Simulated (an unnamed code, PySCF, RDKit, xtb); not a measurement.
# C4H2F2Hf: ranking a sample of isomers, part 2 of 2

Which of a sample of isomers of C4H2F2Hf is the most stable in the gas at 298.15 K, and what are its properties? The sample is small against all isomers, and the most stable one of this formula need not be in it. One structure proposed beforehand is put among the starts (marked given), to see whether the search confirms or beats it.

xtb, the unnamed code and PySCF; isolated molecules. The steps go on from the part before.

## (11) c183 at CCSD(T)/def2-SVP

input.yaml

```yaml
basis:
  gaussian:
    orbitals: def2-SVP
crystal:
  periodic: [false, false, false]
  atoms:
    - symbol: C
      position_ang: [0.613730, 0.820136, 0.049145]
    - symbol: C
      position_ang: [-0.152652, -0.148921, 0.010279]
    - symbol: C
      position_ang: [1.463461, 1.890522, 0.090869]
    - symbol: C
      position_ang: [2.219182, 2.844432, 0.129095]
    - symbol: F
      position_ang: [-1.773293, -2.602905, 1.657695]
    - symbol: F
      position_ang: [-3.102060, -1.449229, -0.976065]
    - symbol: Hf
      position_ang: [-1.488703, -1.864861, -0.067333]
    - symbol: H
      position_ang: [-0.665071, -3.176760, -1.057369]
    - symbol: H
      position_ang: [2.885415, 3.687596, 0.163683]
correlation:
  method: ccsd_t
  frozen_orbitals: {C: 1, F: 1, H: 0, Hf: 0}
```

Started as:

```bash
$ dft run input.yaml --threads 2 --pin off --max-ram 6090MiB --events-out events.jsonl --progress --plain --runs-dir runs
```

Standard output, shortened:

```text
Warning: RAYON_NUM_THREADS=2 ignored (pool sized by the plan → 2); use --threads N
Functional definition: HF
  name "HF"
[...]
1264 factors; integrals over basis functions are off by at most 1.1e-3 eV
[...]
mean field -10850.71001938 eV, -398.7562383369 hartree, gradient 1.6e-6 eV, S^2 0.000000; 0 other end points of the search recorded, 0 dependent functions left out; unrestricted orbitals would lower it
6 core orbitals not correlated: weight in the atoms' cores, before any rotation towards them, 1.000 or more for the frozen orbitals, at most 0.000 for the correlated occupied ones
reference -10850.71001938 eV, -398.7562383369 hartree; 22, 22 occupied and 98, 98 virtual orbitals, 1264 factors
second order -29.64925657 eV of doubles, -0.00000000 eV of singles
cycle   1  -28.84581205 eV  change    8.0e-1 eV  update   1.8e-1
[...]
cycle  10  -30.04832694 eV  change   -2.5e-5 eV  update   2.9e-5
perturbative correction -1.13949898 eV, -0.0418758151 hartree
Total energy: -10881.89784530 eV, -399.9023697996 hartree
```

It took 50 s on 2 threads of Arm Neoverse V2, shared host; peak memory 0.95 GiB.

The reference is strongly spin-contaminated for c449 (⟨S²⟩ 2.35), c449 (⟨S²⟩ 2.34), so the correlated energies there are unreliable.

For c183 the log finds that unrestricted Hartree-Fock orbitals lie lower, a sign to watch the closed-shell reference there.

## (12) Free energies and the winner

Energies in kcal/mol from c142c; G adds the thermal terms to the CCSD(T)/def2-SVP energy.

| label | SMILES | spin | PBE0-D4/def2-SVP | HF/def2-SVP | MP2/def2-SVP | CCSD(T)/def2-SVP | G | share at equilibrium | T1 |
| --- | --- | --- | --- | --- | --- | --- | --- | --- | --- |
| c142c | C#[C][Hf]([F])([F])[C]#C | singlet | 0.0 | 0.0 | 0.0 | 0.0 | 0.0 | 100.0 % | 0.017 |
| c183 | [CH][C][C][C][HfH]([F])[F] ‡ | singlet | 9.3 | 16.0 | 14.1 | 15.0 | 13.3 | < 0.1 % | 0.017 |
| c449 | [CH][C]1[C]([CH])[Hf]1([F])[F] ‡ | triplet | 64.9 | 73.5 | 94.6 | 78.1 | 78.7 | < 0.1 % | 0.034 |

‡ marks the bonded skeleton alone, with all bonds drawn single: no Lewis structure was assigned that passes a check against the bond lengths.

Lowest found: c142c, `C#[C][Hf]([F])([F])[C]#C`, a singlet. Bond lengths: C1–C2 1.226 Å, C3–C4 1.226 Å, C2–Hf7 2.174 Å, C3–Hf7 2.174 Å, F5–Hf7 1.899 Å, F6–Hf7 1.899 Å, C1–H8 1.077 Å, C4–H9 1.077 Å. Angles: C1–C2–Hf7 179.7°, C4–C3–Hf7 179.7°, C2–Hf7–C3 108.8°, C2–Hf7–F5 109.3°, C2–Hf7–F6 109.3°, C3–Hf7–F5 109.3°, C3–Hf7–F6 109.3°, F5–Hf7–F6 111.0°, C2–C1–H8 179.8°, C3–C4–H9 179.8°.

```xyz
9

C    -2.5823    1.6333    0.0616
C    -1.8186    0.6856   -0.0876
C     1.5512   -0.2103   -0.6680
C     2.6803    0.2342   -0.8450
F    -0.4719   -2.0638    1.2110
F    -0.9842   -1.9912   -1.8757
Hf   -0.4549   -0.9866   -0.3533
H    -3.2505    2.4684    0.1923
H     3.6710    0.6283   -1.0002
```

## (13) Density, orbitals and dipole (PBE0/def2-SVPD)

input.yaml

```yaml
crystal:
  periodic: [false, false, false]
  atoms:
    - {symbol: C, position_ang: [-2.582321, 1.633337, 0.061619]}
    - {symbol: C, position_ang: [-1.818627, 0.685581, -0.087561]}
    - {symbol: C, position_ang: [1.551245, -0.210341, -0.668006]}
    - {symbol: C, position_ang: [2.680298, 0.234226, -0.844998]}
    - {symbol: F, position_ang: [-0.471920, -2.063756, 1.210974]}
    - {symbol: F, position_ang: [-0.984236, -1.991219, -1.875744]}
    - {symbol: Hf, position_ang: [-0.454944, -0.986613, -0.353258]}
    - {symbol: H, position_ang: [-3.250507, 2.468387, 0.192259]}
    - {symbol: H, position_ang: [3.671008, 0.628256, -1.000178]}
basis:
  gaussian:
    orbitals: def2-SVPD
output:
  forces: true
  orbitals: {seedname: orbitals}
hamiltonian:
  xc: {name: PBE0}
```

Started as:

```bash
$ dft run input.yaml --threads 2 --pin off --max-ram 6090MiB --events-out events.jsonl --progress --plain --runs-dir runs
```

Standard output, shortened:

```text
Warning: RAYON_NUM_THREADS=2 ignored (pool sized by the plan → 2); use --threads N
[... 2 set-up lines as earlier in the session ...]
[...]
1520 factors; their error is unknown
[...]
mean field -10904.57147970 eV, -400.7356104949 hartree, gradient 2.3e-5 eV, S^2 0.000000; 0 other end points of the search recorded, 0 dependent functions left out
[...]
reference -10904.57153117 eV, -400.7356123865 hartree; 28, 28 occupied and 149, 149 virtual orbitals, 1520 factors
Total energy: -10904.57153117 eV, -400.7356123865 hartree
Atom 0 at    -2.582321     1.633337     0.061619 Å, force     0.015431    -0.014246    -0.002970 eV/Å
Atom 1 at    -1.818627     0.685581    -0.087561 Å, force    -0.061457     0.062434     0.011708 eV/Å
Atom 2 at     1.551245    -0.210341    -0.668006 Å, force     0.084139     0.023787    -0.013453 eV/Å
Atom 3 at     2.680298     0.234226    -0.844998 Å, force    -0.020496    -0.004759     0.003384 eV/Å
Atom 4 at    -0.471920    -2.063756     1.210974 Å, force    -0.004862    -0.149472     0.202333 eV/Å
Atom 5 at    -0.984236    -1.991219    -1.875744 Å, force    -0.071127    -0.140082    -0.196567 eV/Å
Atom 6 at    -0.454944    -0.986613    -0.353258 Å, force     0.070817     0.269816    -0.005354 eV/Å
Atom 7 at    -3.250507     2.468387     0.192259 Å, force     0.023155    -0.031554    -0.004572 eV/Å
Atom 8 at     3.671008     0.628256    -1.000178 Å, force    -0.035601    -0.015925     0.005491 eV/Å
Dipole moment:     0.106089     0.404297    -0.008091 e Å
```

It took 8.1 s on 2 threads of Arm Neoverse V2, shared host; peak memory 0.47 GiB.

## (14) Electronic excitations (TD-PBE0/def2-SVPD)

An in-house driver calls PySCF's response routines at TD-PBE0/def2-SVPD; it has no typed input.

Standard output:

```text
coarse grid: 45104 points
cycle   1  E = -400.3516020720  dE = -1.218e+01  |g| = 1.140e+00  |ddm| = 1.010e+01
cycle   2  E = -399.3961344663  dE =  9.555e-01  |g| = 2.198e+00  |ddm| = 4.356e+00
cycle   3  E = -400.7140032809  dE = -1.318e+00  |g| = 3.029e-01  |ddm| = 3.791e+00
cycle   4  E = -400.7297143626  dE = -1.571e-02  |g| = 1.593e-01  |ddm| = 5.796e-01
cycle   5  E = -400.7343903959  dE = -4.676e-03  |g| = 6.718e-02  |ddm| = 2.808e-01
cycle   6  E = -400.7352900668  dE = -8.997e-04  |g| = 1.407e-02  |ddm| = 7.580e-02
cycle   7  E = -400.7353417661  dE = -5.170e-05  |g| = 2.845e-03  |ddm| = 2.471e-02
cycle   8  E = -400.7353440001  dE = -2.234e-06  |g| = 6.732e-04  |ddm| = 4.447e-03
final grid: 94160 points
cycle   9  E = -400.7355500500  dE =  3.076e-07  |g| = 1.581e-03  |ddm| = 7.522e-03
cycle  10  E = -400.7355462138  dE =  3.836e-06  |g| = 4.096e-03  |ddm| = 6.214e-03
cycle  11  E = -400.7355507362  dE = -4.522e-06  |g| = 9.833e-05  |ddm| = 4.442e-03
cycle  12  E = -400.7355507387  dE = -2.472e-09  |g| = 2.106e-05  |ddm| = 1.666e-04
cycle  13  E = -400.7355507387  dE = -7.128e-11  |g| = 1.183e-05  |ddm| = 4.993e-05
converged SCF energy = -400.7355507387

Static polarisability (au): isotropic 83.835, principal 60.332 79.651 111.523

Singlet excitations
state   eV       nm        f      main configurations
  1   4.6835    264.7   0.00000   H-1->L 0.94
  2   4.6923    264.2   0.00009   H-2->L 0.92
  3   4.8602    255.1   0.03943   H->L 0.70, H-2->L+1 0.21
  4   5.0656    244.8   0.00029   H->L+1 0.85, H-3->L+2 0.10
  5   5.0676    244.7   0.00011   H-3->L 0.60, H-1->L+1 0.30
  6   5.2435    236.5   0.00000   H-3->L+1 0.65, H->L+2 0.33
  7   5.8726    211.1   0.13691   H-2->L+1 0.70, H-1->L+2 0.14, H->L 0.12
  8   5.9381    208.8   0.02177   H-1->L+1 0.56, H-2->L+2 0.24, H-3->L 0.15

Triplet excitations (Tamm-Dancoff, eV): 3.9343 4.1030 4.3387
```

The roots found:

| excited state | energy (eV) | strength |
| --- | --- | --- |
| 1 | 4.684 | 0.0000 |
| 2 | 4.692 | 0.0001 |
| 3 | 4.860 | 0.0394 |
| 4 | 5.066 | 0.0003 |
| 5 | 5.068 | 0.0001 |
| 6 | 5.244 | 0.0000 |
| 7 | 5.873 | 0.1369 |
| 8 | 5.938 | 0.0218 |

## (15) The cation at the same geometry (PBE0/def2-SVPD)

input.yaml, as its differences from that of step 13:

```diff
@@ -13,8 +13,5 @@
 basis:
-  gaussian:
-    orbitals: def2-SVPD
-output:
-  forces: true
-  orbitals: {seedname: orbitals}
-hamiltonian:
-  xc: {name: PBE0}
+  gaussian: {orbitals: def2-SVPD}
+total_charge: 1
+magnetization: {spin_polarized: true, initial_magnetization: 1}
+hamiltonian: {xc: {name: PBE0}}
```

Started as:

```bash
$ dft run input.yaml --threads 2 --pin off --max-ram 6090MiB --events-out events.jsonl --progress --plain --runs-dir runs
```

Standard output:

```text
Warning: RAYON_NUM_THREADS=2 ignored (pool sized by the plan → 2); use --threads N
[... 2 set-up lines as earlier in the session ...]
  parameter a = 0.25
  parameter kappa = 0.804
  parameter beta = 0.06672455060314922
  exchange = (1 - a)*pbe_x(kappa = kappa, mu = beta*pi^2/3) + a*exact_x
  correlation = pbe_c(beta = beta)
1520 factors; their error is unknown
mean field evaluation 1: about -10878.6564 eV, gradient 6.4e1 eV
mean field evaluation 2: about -10769.0437 eV, gradient 1.9e2 eV
mean field evaluation 4: about -10893.5425 eV, gradient 1.2e1 eV
mean field evaluation 8: about -10894.1376 eV, gradient 2.7e-1 eV
mean field evaluation 16: about -10894.2488 eV, gradient 7.7e-3 eV
mean field evaluation 32: about -10894.2488 eV, gradient 6.4e-5 eV
mean field -10894.24881267 eV, -400.3562594786 hartree, gradient 5.6e-6 eV, S^2 0.767046; 4 other end points of the search recorded, 0 dependent functions left out
reference -10894.24886064 eV, -400.3562612416 hartree; 28, 27 occupied and 149, 150 virtual orbitals, 1520 factors
Total energy: -10894.24886064 eV, -400.3562612416 hartree
```

It took 40 s on 2 threads of Arm Neoverse V2, shared host; peak memory 0.88 GiB.

Difference from the parent: 10.32 eV.

## (16) The anion at the same geometry (PBE0/def2-SVPD)

input.yaml

```yaml
basis:
  gaussian: {orbitals: def2-SVPD}
crystal:
  periodic: [false, false, false]
  atoms:
    - symbol: C
      position_ang: [-2.582321, 1.633337, 0.061619]
    - symbol: C
      position_ang: [-1.818627, 0.685581, -0.087561]
    - symbol: C
      position_ang: [1.551245, -0.210341, -0.668006]
    - symbol: C
      position_ang: [2.680298, 0.234226, -0.844998]
    - symbol: F
      position_ang: [-0.471920, -2.063756, 1.210974]
    - symbol: F
      position_ang: [-0.984236, -1.991219, -1.875744]
    - symbol: Hf
      position_ang: [-0.454944, -0.986613, -0.353258]
    - symbol: H
      position_ang: [-3.250507, 2.468387, 0.192259]
    - symbol: H
      position_ang: [3.671008, 0.628256, -1.000178]
hamiltonian: {xc: {name: PBE0}}
magnetization: {spin_polarized: true, initial_magnetization: 1}
total_charge: -1
scf: {lower_state_search: "off"}
```

Started as:

```bash
$ dft run input.yaml --threads 2 --pin off --max-ram 6090MiB --events-out events.jsonl --progress --plain --runs-dir runs
```

Standard output, shortened:

```text
Warning: RAYON_NUM_THREADS=2 ignored (pool sized by the plan → 2); use --threads N
[... 2 set-up lines as earlier in the session ...]
[...]
1520 factors; their error is unknown
[...]
mean field -10905.25732556 eV, -400.7608148653 hartree, gradient 9.0e-6 eV, S^2 0.759913; 0 other end points of the search recorded, 0 dependent functions left out
reference -10905.25737709 eV, -400.7608167592 hartree; 29, 28 occupied and 148, 149 virtual orbitals, 1520 factors
Total energy: -10905.25737709 eV, -400.7608167592 hartree
Checks for a lower state left out: stability, starts, cluster_reference, orbital_swaps, neighbouring_geometries, increment
```

It took 7.5 s on 2 threads of Arm Neoverse V2, shared host; peak memory 0.53 GiB.

Parent less the species with the added electron: 0.69 eV.

## (17) The triplet at the same geometry (PBE0/def2-SVPD)

input.yaml

```yaml
crystal:
  periodic: [false, false, false]
  atoms:
    - {symbol: C, position_ang: [-2.582321, 1.633337, 0.061619]}
    - {symbol: C, position_ang: [-1.818627, 0.685581, -0.087561]}
    - {symbol: C, position_ang: [1.551245, -0.210341, -0.668006]}
    - {symbol: C, position_ang: [2.680298, 0.234226, -0.844998]}
    - {symbol: F, position_ang: [-0.471920, -2.063756, 1.210974]}
    - {symbol: F, position_ang: [-0.984236, -1.991219, -1.875744]}
    - {symbol: Hf, position_ang: [-0.454944, -0.986613, -0.353258]}
    - {symbol: H, position_ang: [-3.250507, 2.468387, 0.192259]}
    - {symbol: H, position_ang: [3.671008, 0.628256, -1.000178]}
basis:
  gaussian:
    orbitals: def2-SVPD
magnetization:
  spin_polarized: true
  initial_magnetization: 2
hamiltonian:
  xc: {name: PBE0}
```

Started as:

```bash
$ dft run input.yaml --threads 2 --pin off --max-ram 6090MiB --events-out events.jsonl --progress --plain --runs-dir runs
```

Standard output, shortened:

```text
Warning: RAYON_NUM_THREADS=2 ignored (pool sized by the plan → 2); use --threads N
[... 2 set-up lines as earlier in the session ...]
[...]
1520 factors; their error is unknown
[...]
mean field -10900.40067200 eV, -400.5823361391 hartree, gradient 5.1e-6 eV, S^2 2.007509; 16 other end points of the search recorded, 0 dependent functions left out
reference -10900.40072339 eV, -400.5823380275 hartree; 29, 27 occupied and 148, 150 virtual orbitals, 1520 factors
Total energy: -10900.40072339 eV, -400.5823380275 hartree
```

It took 95 s on 2 threads of Arm Neoverse V2, shared host; peak memory 0.89 GiB.

It lies 4.17 eV above the singlet.

## (18) Results

This closing draws on all 2 parts.

| quantity | value |
| --- | --- |
| lowest structure found | C#[C][Hf]([F])([F])[C]#C, singlet |
| next finalist | [CH][C][C][C][HfH]([F])[F] ‡, singlet, 13.3 kcal/mol higher in G |
| share at equilibrium, among the finalists | 100.0 % |
| funnel | 9 starts, 3 minima at GFN2-xTB, 4 screening runs, 3 relaxed, 3 ranked |
| dipole moment (PBE0/def2-SVPD) | 2.01 D |
| HOMO energy (PBE0/def2-SVPD) | -8.48 eV |
| LUMO energy (PBE0/def2-SVPD) | -2.41 eV |
| HOMO–LUMO gap (PBE0/def2-SVPD) | 6.07 eV |
| lowest excitation (TD-PBE0/def2-SVPD) | 4.68 eV (f = 0.000) |
| lowest triplet excitation, same level, Tamm-Dancoff | 3.93 eV |
| vertical ionisation energy | 10.32 eV |
| vertical electron affinity | 0.69 eV |
| vertical triplet less singlet | +4.17 eV |

What this shows: The lowest structure found is `C#[C][Hf]([F])([F])[C]#C`. Among the finalists first place is clear (13.3 kcal/mol); structures outside the list aren't covered. PBE0-D4/def2-SVP, HF/def2-SVP and MP2/def2-SVP already put its bonding pattern lowest among the structures in one piece. Spin-orbit coupling, which matters for elements this heavy, is left out. The structure proposed beforehand is the winner. Lowest found is not proven lowest: the search is finite, and each finalist counts with one conformer. Only 1 drawn pattern was tried, so whole families of isomers are missing, and the result ranks this sample alone. The lowest isomer need not be the one that is made and kept in a bottle, which depends on barriers.

‡ marks the bonded skeleton alone, with all bonds drawn single: no Lewis structure was assigned that passes a check against the bond lengths.
